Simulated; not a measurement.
# SiTe2: candidate structures, part 2 of 4

Which of 2 starting structures gives the lowest energy for SiTe2? Each is relaxed alike.

DFT PBE, scalar-relativistic, plane waves, PAW.

### 4 Relaxing cell and atoms (candidate A)

Input file input.yaml:

```yaml
crystal:
  lattice:
    - [6.4773306273, 0.0, 0.0]
    - [0.0, 6.4773306273, 0.0]
    - [0.0, 0.0, 4.0992449518]
  atoms:
    - { symbol: Si, position: [0.0, 0.0, 0.0] }
    - { symbol: Si, position: [0.5, 0.5, 0.5] }
    - { symbol: Te, position: [0.3013172182, 0.3013172182, 0.0] }
    - { symbol: Te, position: [0.1986827818, 0.8013172182, 0.5] }
    - { symbol: Te, position: [0.6986827818, 0.6986827818, 0.0] }
    - { symbol: Te, position: [0.8013172182, 0.1986827818, 0.5] }
basis:
  ecutwfc: 420
kpoints:
  mp_grid: { grid: [6, 6, 10] }
hamiltonian:
  xc: pbe
scf:
  occupations: { method: gaussian, width: 0.1 }
output:
  forces: true
  stress: true
  eigenvalues: true
relax:
  adjacent_minimum: "off"
  f_tol: 0.01
  max_steps: 80
  cell: { stress_tol: 0.05 }
```

Run with:

```console
dft run input.yaml --threads 1 --pin off --max-ram 2560MiB --backend cpu --events-out ev --progress --plain --runs-dir out
```

Standard output:

```text
Warning: RAYON_NUM_THREADS=1 ignored (pool sized by the plan → 1); use --threads N
Engine: dft, aarch64-unknown-linux-gnu
Pseudopotentials: kind: paw
Pseudopotential: Si, paw, valence charge 4, recommended cutoff 420 eV (normal), Si.paw
Pseudopotential: Te, paw, valence charge 16, recommended cutoff 420 eV (normal), Te.paw
Functional definition: PBE
  parameter kappa = 0.804
  parameter beta = 0.06672455060314922
  exchange = pbe_x(kappa = kappa, mu = beta*pi^2/3)
  correlation = pbe_c(beta = beta)
Crystal: 6 atoms, lattice volume = 171.987 Å³
Basis set: ecut = 420 eV, 3369 PW (Γ), exchange–correlation on 90×90×60 points (8 copies of the dense FFT grid, shifted against one another)
Bands: 44, of which v1, the nominal top of the filled ones, is band 36 counted from 1 (35 counted from 0)
Symmetry: 16 space group operations
Space group: P42/mnm (ITA 136), of the structure as read, at distance tolerance 5.6e-5 Å
k-points: 60 of 360
Non-local potential: Si, projectors of the file, l = 0: 2, l = 1: 2, l = 2: 2
Non-local potential: Te, projectors of the file, l = 0: 2, l = 1: 2, l = 2: 2, l = 3: 2
PAW form: soft (Blöchl's): semilocal exchange-correlation on the pseudo side does not see the compensation charge
PAW one-centre angular grid: Si, 110 points (default); XC on 64 Gauss nodes
PAW one-centre angular grid: Te, 590 points (default); XC on 64 Gauss nodes
Initial density: superposition of atomic densities (neutral atoms: chi_scale 0, normalization atom), corrected by the library's trained network
Initial wavefunctions: pseudopotential atomic-orbital guess
Functional: x = pbe(κ = 0.804, μ = 0.2195149727645171), c = pbe(β = 0.06672455060314922)
SCF iter   1: F=—  HF=-29189.961979 eV  |F-HF|=—  |Δ(HF+E_count)|=         —  Δρ=1.67e-3  dr2=3.56e-3  ethr=1.77e-3  ⟨swp⟩=7.7  Hψ=11367  notcnv=0  defer=10
preconditioner: auto → Kerker (q_TF=auto, 2.360 Å⁻¹)  [metal: Δε(μ)=0.032 eV  Ē_g=8.133 eV  σ=0.100 eV  W_gap=0.18  n_scr=38 (ndim 8)  ℏωp=16.0 eV  f_vac=0.000  D(μ)=3.58/eV (n_scr^D=22)]
SCF iter   2: F=—  HF=-29189.961570 eV  |F-HF|=—  |Δ(HF+E_count)|=   4.09e-4  Δρ=1.03e-3  dr2=1.53e-3  ethr=4.94e-6  ⟨swp⟩=2.7  Hψ=5489  notcnv=0  defer=13
SCF iter   3: F=—  HF=-29189.962187 eV  |F-HF|=—  |Δ(HF+E_count)|=   6.17e-4  Δρ=3.09e-4  dr2=1.65e-4  ethr=2.13e-6  ⟨swp⟩=2.0  Hψ=3467  notcnv=0  defer=13
SCF iter   4: F=—  HF=-29189.962203 eV  |F-HF|=—  |Δ(HF+E_count)|=   1.66e-5  Δρ=9.41e-5  dr2=1.55e-5  ethr=2.30e-7  ⟨swp⟩=2.7  Hψ=4576  notcnv=0  defer=13
SCF iter   5: F=—  HF=-29189.962208 eV  |F-HF|=—  |Δ(HF+E_count)|=   4.46e-6  Δρ=2.25e-5  dr2=1.18e-6  ethr=2.16e-8  ⟨swp⟩=2.0  Hψ=4669  notcnv=0  defer=13
SCF iter   6: F=—  HF=-29189.962209 eV  |F-HF|=—  |Δ(HF+E_count)|=   6.25e-7  Δρ=8.32e-6  dr2=2.76e-7  ethr=1.64e-9  ⟨swp⟩=2.0  Hψ=3477  notcnv=0  defer=13
SCF iter   7: F=-29189.962208 eV  HF=-29189.962208 eV  |F-HF|=2.75e-8  |Δ(HF+E_count)|=   2.14e-8  Δρ=3.98e-6  dr2=4.82e-8  ethr=1.39e-10  ⟨swp⟩=10.0  Hψ=11131  notcnv=0
SCF 1 converged in 7 iterations: F = -29189.962208 eV  dr2 = 4.82e-8
relax step   1: F+E_penalty+E_count = -29189.96220846 eV  Δ(F+E_penalty+E_count) = +0.000e0 eV  max|allowed force component| = 2.943e-2 eV/Å  Δτ_max = 0.0000 Å  P = -0.322 GPa  Ω = 171.987 Å³  (7 SCF iters, dr2 threshold 1.00e-7 eV, accepted)
Crystal: 6 atoms, lattice volume = 170.432 Å³
Basis set: ecut = 420 eV, 3353 PW (Γ), exchange–correlation on 90×90×60 points (8 copies of the dense FFT grid, shifted against one another)
Initial density: handed on by an earlier stage of this run
Initial wavefunctions: those handed on with the density
iter 1 solved again at ethr=1.06e-6 eV; its pass at ethr=3.10e-3 eV (dr2=7.60e-4 eV) is discarded
SCF iter   1: F=—  HF=-29189.966127 eV  |F-HF|=—  |Δ(HF+E_count)|=         —  Δρ=5.34e-4  dr2=7.72e-4  ethr=1.06e-6  ⟨swp⟩=2.3  Hψ=13376  notcnv=0
preconditioner: auto → Kerker (q_TF=auto, 2.363 Å⁻¹)  [metal: Δε(μ)=0.016 eV  Ē_g=8.176 eV  σ=0.100 eV  W_gap=0.09  n_scr=38 (ndim 8)  ℏωp=16.1 eV  f_vac=0.000  D(μ)=3.81/eV (n_scr^D=22)]
SCF iter   2: F=—  HF=-29189.965998 eV  |F-HF|=—  |Δ(HF+E_count)|=   1.28e-4  Δρ=3.27e-4  dr2=2.89e-4  ethr=1.06e-6  ⟨swp⟩=1.0  Hψ=2640  notcnv=0
SCF iter   3: F=—  HF=-29189.965939 eV  |F-HF|=—  |Δ(HF+E_count)|=   5.92e-5  Δρ=5.71e-5  dr2=1.29e-5  ethr=4.02e-7  ⟨swp⟩=2.0  Hψ=3291  notcnv=0
SCF iter   4: F=—  HF=-29189.965939 eV  |F-HF|=—  |Δ(HF+E_count)|=   1.75e-7  Δρ=2.49e-5  dr2=2.25e-6  ethr=1.79e-8  ⟨swp⟩=2.2  Hψ=3498  notcnv=0
SCF iter   5: F=-29189.965939 eV  HF=-29189.965939 eV  |F-HF|=3.13e-8  |Δ(HF+E_count)|=   4.28e-7  Δρ=8.75e-6  dr2=2.80e-7  ethr=8.33e-10  ⟨swp⟩=7.4  Hψ=12056  notcnv=0
SCF 2 converged in 5 iterations: F = -29189.965939 eV  dr2 = 2.80e-7
relax step   2: F+E_penalty+E_count = -29189.96593932 eV  Δ(F+E_penalty+E_count) = -3.731e-3 eV  max|allowed force component| = 4.691e-3 eV/Å  Δτ_max = 0.0010 Å  P = +0.170 GPa  Ω = 170.432 Å³  energy of the carried Pulay correction = +2.432e-4 eV  (5 SCF iters, dr2 threshold 6.00e-7 eV, accepted)
Crystal: 6 atoms, lattice volume = 170.993 Å³
iter 1 solved again at ethr=9.56e-8 eV; its pass at ethr=3.10e-3 eV (dr2=6.88e-5 eV) is discarded
SCF iter   1: F=—  HF=-29189.966436 eV  |F-HF|=—  |Δ(HF+E_count)|=         —  Δρ=1.87e-4  dr2=7.62e-5  ethr=9.56e-8  ⟨swp⟩=3.0  Hψ=12843  notcnv=0
preconditioner: auto → Kerker (q_TF=auto, 2.362 Å⁻¹)  [metal: Δε(μ)=0.007 eV  Ē_g=8.164 eV  σ=0.100 eV  W_gap=0.04  n_scr=38 (ndim 8)  ℏωp=16.1 eV  f_vac=0.000  D(μ)=3.94/eV (n_scr^D=22)]
SCF iter   2: F=—  HF=-29189.966434 eV  |F-HF|=—  |Δ(HF+E_count)|=   1.87e-6  Δρ=1.13e-4  dr2=2.72e-5  ethr=9.56e-8  ⟨swp⟩=1.0  Hψ=2640  notcnv=0
SCF iter   3: F=—  HF=-29189.966428 eV  |F-HF|=—  |Δ(HF+E_count)|=   6.63e-6  Δρ=1.72e-5  dr2=7.69e-7  ethr=3.78e-8  ⟨swp⟩=2.0  Hψ=3239  notcnv=0
SCF iter   4: F=-29189.966428 eV  HF=-29189.966428 eV  |F-HF|=1.81e-8  |Δ(HF+E_count)|=   3.00e-8  Δρ=6.13e-6  dr2=1.02e-7  ethr=1.67e-10  ⟨swp⟩=7.7  Hψ=12633  notcnv=0
SCF 3 converged in 4 iterations: F = -29189.966428 eV  dr2 = 1.02e-7
relax step   3: F+E_penalty+E_count = -29189.96642786 eV  Δ(F+E_penalty+E_count) = -4.885e-4 eV  max|allowed force component| = 4.325e-3 eV/Å  Δτ_max = 0.0004 Å  P = +0.022 GPa  Ω = 170.993 Å³  energy of the carried Pulay correction = +1.552e-4 eV  (4 SCF iters, dr2 threshold 1.20e-7 eV, accepted)
Initial wavefunctions: pseudopotential atomic-orbital guess (no wavefunctions were taken with the density)
iter 1 solved again at ethr=3.27e-7 eV; its pass at ethr=3.10e-3 eV (dr2=2.35e-4 eV) is discarded
SCF iter   1: F=—  HF=-29189.966246 eV  |F-HF|=—  |Δ(HF+E_count)|=         —  Δρ=2.31e-5  dr2=1.27e-7  ethr=3.27e-7  ⟨swp⟩=3.4  Hψ=17440  notcnv=0
eigensolver tolerance schedule: the retry pair's looser diagonalisation over-reported the residual by 1847.71 of it (diagonalisation noise at 0.24 of the residual, at the tolerance the schedule requests for it); recorded, not acted on — ethr = c·dr2/N_el stays at c = 1.0e-1
preconditioner: auto → Kerker (q_TF=auto, 2.362 Å⁻¹)  [metal: Δε(μ)=0.006 eV  Ē_g=8.164 eV  σ=0.100 eV  W_gap=0.03  n_scr=38 (ndim 8)  ℏωp=16.1 eV  f_vac=0.000  D(μ)=3.94/eV (n_scr^D=22)]
SCF iter   2: F=—  HF=-29189.966267 eV  |F-HF|=—  |Δ(HF+E_count)|=   2.12e-5  Δρ=1.22e-5  dr2=6.31e-8  ethr=1.77e-10  ⟨swp⟩=3.1  Hψ=5460  notcnv=0
SCF iter   3: F=—  HF=-29189.966271 eV  |F-HF|=—  |Δ(HF+E_count)|=   3.43e-6  Δρ=2.35e-6  dr2=6.61e-9  ethr=8.77e-11  ⟨swp⟩=2.0  Hψ=3606  notcnv=0
SCF iter   4: F=—  HF=-29189.966271 eV  |F-HF|=—  |Δ(HF+E_count)|=   6.63e-8  Δρ=1.07e-6  dr2=1.24e-9  ethr=9.18e-12  ⟨swp⟩=2.4  Hψ=4218  notcnv=0
SCF iter   5: F=—  HF=-29189.966271 eV  |F-HF|=—  |Δ(HF+E_count)|=   2.00e-8  Δρ=1.90e-7  dr2=8.50e-11  ethr=1.72e-12  ⟨swp⟩=2.0  Hψ=3612  notcnv=0
SCF iter   6: F=-29189.966271 eV  HF=-29189.966271 eV  |F-HF|=7.28e-12  |Δ(HF+E_count)|=  2.91e-11  Δρ=6.59e-8  dr2=1.50e-11  ethr=1.00e-12  ⟨swp⟩=5.8  Hψ=9379  notcnv=0
SCF 4 converged in 6 iterations: F = -29189.966271 eV  dr2 = 1.50e-11
relax step   4: F+E_penalty+E_count = -29189.96627099 eV  Δ(F+E_penalty+E_count) = +1.569e-4 eV  max|allowed force component| = 4.313e-3 eV/Å  Δτ_max = 0.0000 Å  P = +0.022 GPa  Ω = 170.993 Å³  stress off target by 3.61e-2 GPa  SCF on the basis re-selected at this cell (its energy is not comparable with the rows above)  (6 SCF iters)
basis re-selected at this cell: Δ(F+E_penalty+E_count) = +1.569e-4 eV, ΔP = -0.000 GPa vs the last step (what re-selecting the basis moved, of the pressure what is left beyond the Pulay correction that the steps carried, after the strain that the cell walked since its last selection, with what the two solves' SCF thresholds leave and, on support functions, any second-order correction that the steps lacked; it is no measure of the basis error at this ecutwfc). This SCF's stress stands 3.61e-2 GPa from its target on what of the cell is left free (relax.cell.stress_tol is 5.00e-2 GPa) and its largest allowed force component is 4.31e-3 eV/Å (relax.f_tol is 1.00e-2 eV/Å): within both
SCF converged after 6 iterations
Free energy (F): -29189.966271 eV
Harris-Foulkes:  -29189.966271 eV  (|F-HF|=7.28e-12)
Internal energy: -29189.946588 eV  (E = F + TS)
E sigma→0 (E₀):  -29189.956429 eV
Entropy (-TS):   -0.019683 eV (-3.281 meV/atom)
Fermi energy:    8.276102 eV
--- Per-component energies (eV) ---
  E_band       = -1043.044499
  E_kinetic    = 800.514346
  E_local      = -5293.328358  (includes V_loc(G=0)·N_el)
  E_nonlocal   = -1191.114962
  E_hartree    = 3336.844427
  E_xc         = -606.181733
  E_vxc        = -508.296486  (∫ρ·V_xc dr)
  E_paw        = -19674.076208  (= ΣΔE_a)
  E_vpaw       = -1524.506916  (= ΣTr[D̂ρ^β])
  E_aug_tail   = -0.000769  (compensation charges beyond the density's cutoff)
  E_ewald      = -6562.603330
  E_smearing   = -0.019683  (= −TS)
  E_closure    = 0.000000  (closes the sum)
  Σ components = -29189.966271   (vs F -29189.966271, Δ=0.00e0)
--- Forces (eV/Å), atoms counted from 1 ---
  atom   1  Si     0.00000000    -0.00000000     0.00000000
  atom   2  Si     0.00000000    -0.00000000     0.00000000
  atom   3  Te     0.00431276     0.00431276     0.00000000
  atom   4  Te    -0.00431276     0.00431276     0.00000000
  atom   5  Te    -0.00431276    -0.00431276     0.00000000
  atom   6  Te     0.00431276    -0.00431276     0.00000000
  max |Σ_I F_I| component: 5.20e-18 eV/Å
--- Stress (GPa, compression-positive) ---
        0.036066       0.000000       0.000000
        0.000000       0.036066       0.000000
        0.000000       0.000000      -0.005693
  P = ⅓ Tr σ = 0.0221 GPa (0.221 kbar)
--- Band table (eV; the first three rows and the last of 60) ---
  k-point 0: bands = ["-28.5454", "-28.5452", "-28.5438", "-28.5395", "-28.5395", "-28.5391", "-28.5391", "-28.5379", "-28.4364", "-28.4347", "-28.4347", "-28.4297", "-28.4281", "-28.4250", "-28.4250", "-28.4219", "-28.4005", "-28.3995", "-28.3977", "-28.3977", "-4.9676", "-2.8004", "-2.8004", "-2.7832", "-0.0524", "3.8190", "3.8190", "4.0783", "4.4981", "4.6652", "6.4117", "6.7969", "7.3880", "7.3880", "8.4220", "8.4220", "8.5590", "9.2435", "10.0940", "10.0940", "11.0539", "12.8482", "13.0390", "13.0390"]
  k-point 1: bands = ["-28.5452", "-28.5451", "-28.5436", "-28.5396", "-28.5396", "-28.5389", "-28.5389", "-28.5382", "-28.4362", "-28.4347", "-28.4347", "-28.4299", "-28.4280", "-28.4251", "-28.4251", "-28.4221", "-28.4003", "-28.3994", "-28.3976", "-28.3976", "-4.8908", "-2.7561", "-2.7561", "-2.7279", "-0.1353", "3.8721", "3.8884", "3.8884", "4.4195", "4.5810", "5.5018", "6.7143", "6.7143", "7.8322", "8.4726", "8.4726", "9.0936", "9.1099", "10.5451", "10.5451", "10.7775", "12.2905", "13.2186", "13.2186"]
  k-point 2: bands = ["-28.5451", "-28.5445", "-28.5429", "-28.5398", "-28.5398", "-28.5389", "-28.5382", "-28.5382", "-28.4358", "-28.4347", "-28.4347", "-28.4304", "-28.4277", "-28.4253", "-28.4253", "-28.4227", "-28.3999", "-28.3991", "-28.3973", "-28.3973", "-4.6634", "-2.6339", "-2.6339", "-2.5943", "-0.3637", "3.0743", "4.0588", "4.0807", "4.0807", "4.8277", "5.0711", "5.6733", "5.6733", "8.1712", "8.1712", "8.3478", "8.6497", "10.1489", "10.9551", "11.2772", "11.2772", "11.5479", "13.6324", "13.6324"]
  k-point 59: bands = ["-28.5444", "-28.5444", "-28.5405", "-28.5405", "-28.5405", "-28.5405", "-28.5366", "-28.5366", "-28.4346", "-28.4346", "-28.4345", "-28.4345", "-28.4259", "-28.4259", "-28.4240", "-28.4240", "-28.3984", "-28.3984", "-28.3969", "-28.3969", "-3.0724", "-3.0724", "-2.3631", "-2.3631", "-0.2360", "-0.2360", "3.1966", "3.1966", "5.1787", "5.1787", "5.3278", "5.3278", "7.2806", "7.2806", "7.6761", "7.6761", "8.0480", "8.0480", "11.5118", "11.5118", "12.6884", "12.6884", "13.1501", "13.1501"]
--- Relaxed structure (3 steps of the walk, 3 accepted, 1 SCFs on fresh bases) ---
  F+E_penalty+E_count = -29189.96627099 eV   max|allowed force component| = 4.313e-3 eV/Å   (the final SCF, on the basis selected at the relaxed cell)
  cell:  # Å, volume = 170.9933 Å³
    - [6.495755690371628, -2.243216637341568e-34, 0.0]
    - [-2.243216637341568e-34, 6.495755690371628, 0.0]
    - [0.0, 0.0, 4.052469334559953]
  atoms:
    - { symbol: Si, position: [2.9733389496438867e-35, -2.7897350386794864e-21, 0.0] }
    - { symbol: Si, position: [0.5, 0.5, 0.49999999999999994] }
    - { symbol: Te, position: [0.301163372520152, 0.301163372520152, 0.0] }
    - { symbol: Te, position: [0.198836627479848, 0.8011633725201521, 0.49999999999999994] }
    - { symbol: Te, position: [0.698836627479848, 0.698836627479848, 0.0] }
    - { symbol: Te, position: [0.8011633725201521, 0.198836627479848, 0.49999999999999994] }
```

It took 2.1 min on 1 thread of Arm Neoverse V1, shared host; peak memory 0.61 GiB.

Step by step:

```csv
step,energy from step 1 (eV/cell),largest force component (eV/Å),pressure (GPa),volume (Å³)
1,0.0000,0.0294,-0.32,171.99
2,-0.0037,0.0047,0.17,170.43
3,-0.0042,0.0043,0.02,170.99
4,-0.0041,0.0043,0.02,170.99
```

Step 1 is the start. Step 4 repeats the geometry before it on a plane-wave basis chosen anew for that cell, so its energy need not be comparable with the rows above.

|  | before | after | change |
| --- | --- | --- | --- |
| a (Å) | 6.477 | 6.496 | +0.3 % |
| b (Å) | 6.477 | 6.496 | +0.3 % |
| c (Å) | 4.099 | 4.052 | -1.1 % |
| volume (Å³/atom) | 28.66 | 28.50 | -0.6 % |
| shortest distance (Å) | 2.741 | 2.728 | -0.5 % |
| space group (0.01 Å) | P4_2/mnm | P4_2/mnm | same |

The run keeps the 16 symmetry operations of the start, so it could not have lowered the symmetry.

### 5 Candidate B: 3R molybdenite type (R3m, No. 160)

Symmetry: R3m, No. 160, trigonal system. Conventional cell: a = 3.945 Å, b = 3.945 Å, c = 22.914 Å, α = 90.00°, β = 90.00°, γ = 120.00°. Si (site symmetry 3m) has 6 Te at 2.95 Å as nearest neighbours. Around Te (site symmetry 3m) lie 3 Si at 2.95 Å.

```
Si Te
1.0
     1.97272    1.13895    7.63807
    -1.97272    1.13895    7.63807
     0.00000   -2.27790    7.63807
Si Te
1 2
Direct
  0.00000 0.00000 0.00000
  0.74840 0.74840 0.74840
  0.58490 0.58490 0.58490
```

### 6 Quick check of gap, pressure and forces (candidate B)

Input file input.yaml:

```yaml
crystal:
  lattice:
    - [1.9727199418, 1.1389503894, 7.6380730168]
    - [-1.9727199418, 1.1389503894, 7.6380730168]
    - [0.0, -2.2779007788, 7.6380730168]
  atoms:
    - { symbol: Si, position: [0.0, 0.0, 0.0] }
    - { symbol: Te, position: [0.7484, 0.7484, 0.7484] }
    - { symbol: Te, position: [0.5849, 0.5849, 0.5849] }
basis:
  ecutwfc: 420
kpoints:
  mp_grid: { grid: [6, 6, 6] }
hamiltonian:
  xc: pbe
scf:
  occupations: { method: gaussian, width: 0.1 }
  lower_state_search: "off"
output:
  forces: true
  stress: true
  eigenvalues: true
```

Run with:

```console
dft run input.yaml --threads 1 --pin off --max-ram 2560MiB --backend cpu --events-out ev --progress --plain --runs-dir out
```

Standard output, shortened:

```text
Warning: RAYON_NUM_THREADS=1 ignored (pool sized by the plan → 1); use --threads N
[...]
Pseudopotentials: kind: paw
Pseudopotential: Si, paw, valence charge 4, recommended cutoff 420 eV (normal), Si.paw
Pseudopotential: Te, paw, valence charge 16, recommended cutoff 420 eV (normal), Te.paw
Functional definition: PBE
[...]
Crystal: 3 atoms, lattice volume = 102.969 Å³
[...]
Fermi energy:    5.819671 eV
[...]
--- Forces (eV/Å), atoms counted from 1 ---
  atom   1  Si     0.00000000     0.00000000     0.00692048
  atom   2  Te     0.00000000     0.00000000    -0.61289656
  atom   3  Te    -0.00000000    -0.00000000     0.60600303
[...]
--- Stress (GPa, compression-positive) ---
       -5.309200       0.000000       0.000000
        0.000000      -5.309200      -0.000000
       -0.000000      -0.000000      -5.580053
  P = ⅓ Tr σ = -5.3995 GPa (-53.995 kbar)
--- Band table (eV; the first three rows and the last of 32) ---
[... band rows left out ...]
[...]
```

Run time: 6.6 s. Hardware: 1 thread of Arm Neoverse V1, shared host; peak memory 0.33 GiB.

From the probe: pressure -5.4 GPa, largest force 0.61 eV/Å, gap on this mesh none (metal). With stress or forces this large, a rough relaxation on a coarse mesh goes ahead of the careful one.

[end of part 2 of 4]
